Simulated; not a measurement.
# CH4BO2: atomisation energy in Python

Wanted for CH4BO2: an atomisation energy.

Program: the Python package of the program. Level of theory: B3LYP/def2-TZVPP. These are calculated values, not measurements.

## Step 1: The structure

Bond lengths: C1–B2 1.588 Å, B2–O3 1.460 Å, B2–O4 1.461 Å, C1–H5 1.110 Å, C1–H6 1.109 Å, O3–H7 0.991 Å, O4–H8 0.991 Å. Angles: C1–B2–O3 119.9°, C1–B2–O4 120.2°, O3–B2–O4 119.9°, B2–C1–H5 110.0°, B2–C1–H6 109.5°, H5–C1–H6 109.4°, B2–O3–H7 104.7°, B2–O4–H8 104.7°.

No structure file is read: the coordinates are typed or built in the script.

## Step 2: The script

The input, run_tae.py:

```python
'''Energy to split CH4BO2 into its atoms.'''

from collections import Counter

import dft as az


def energy_of(molecule, charge=0, unpaired=0):
    calc = (
        molecule.calculation()
        .basis(gaussian='def2-TZVPP')
        .functional('B3LYP')
    )
    if charge:
        calc = calc.charge(charge)
    if unpaired:
        calc = calc.spin('collinear', total=unpaired)
    report = calc.run().report
    if report['published_state_doubts']:
        print('  doubts:', report['published_state_doubts'])
    return report['free_energy_ev']

GEOMETRY = '''
C     1.31870   -0.26240    0.02670
B    -0.17510    0.03820   -0.41930
O    -1.03540   -1.05390   -0.86670
O    -0.68460    1.40730   -0.40370
H     1.82500    0.68120    0.31780
H     1.31450   -0.95970    0.88960
H    -1.48780   -1.37000   -0.04410
H    -1.07520    1.51930    0.49970
'''

mol = az.Crystal.molecule()
for line in GEOMETRY.strip().splitlines():
    symbol, *xyz = line.split()
    mol = mol.atom(symbol, [float(v) for v in xyz])

# Hund ground states
unpaired = {'C': 2, 'B': 1, 'O': 2, 'H': 1}
counts = Counter(site.symbol for site in mol.cartesian_sites)
atom_energy = {s: energy_of(az.Crystal.molecule().atom(s, (0, 0, 0)), 0, unpaired[s]) for s in counts}
whole = energy_of(mol, 0, 1)
for s, e in atom_energy.items():
    print(f'{s:2s} x{counts[s]}  {e:14.5f} eV')
print(f'CH4BO2: {whole:.5f} eV')
split = sum(counts[s] * e for s, e in atom_energy.items()) - whole
print(f'atomisation energy (no zero-point term): {split:.3f} eV, {split / sum(counts.values()):.3f} eV an atom')
```

## Step 3: Running it

Run with:

```
$ python run_tae.py
```

The program printed:

```text
C  x1     -1030.20887 eV
B  x1      -671.13944 eV
O  x2     -2043.47374 eV
H  x4       -13.66431 eV
CH4BO2: -5875.18797 eV
atomisation energy (no zero-point term): 32.235 eV, 4.029 eV an atom
```

Wall time 4.7 s (1 thread of Intel Xeon 6975P-C (Granite Rapids), shared host); peak memory 0.42 GiB.

Lines on the test bed's own set-up are left out of the output.

## Step 4: Run by run

From the records of these 5 runs:

| run | system | unpaired or total moment | energy (eV) | <S²> | SCF cycles | CPU time (s) |
| --- | --- | --- | --- | --- | --- | --- |
| 1 | C | 2 | -1030.2089 | 2.00 | 11 | 0.09 |
| 2 | B | 1 | -671.1394 | 0.75 | 11 | 0.1 |
| 3 | O | 2 | -2043.4737 | 2.00 | 12 | 0.09 |
| 4 | H | 1 | -13.6643 | 0.75 | 8 | 0.04 |
| 5 | CH4BO2 | 1 | -5875.1880 | 0.75 | 20 | 4 |

Totals carry meaning only in balanced differences at one level of theory.

## Step 5: What came out

```
                         quantity      value
atomisation energy, no zero point  32.235 eV
                    runs compared          5
```

In words: Zero-point motion and spin-orbit terms of the atoms are left out, and both would lower it. 32.235 eV from the electronic energies, without the zero-point term. What to keep in mind:
- The geometry is a force-field or estimated start, not a minimum of this method, and the basis set is short of its limit. All parts are taken at fixed geometry, without zero-point energy.
- The species is open-shell (spin multiplicity 2).
- b3lyp holds the VWN-RPA fit, as in Gaussian; the form of ORCA and Turbomole is b3lyp5.
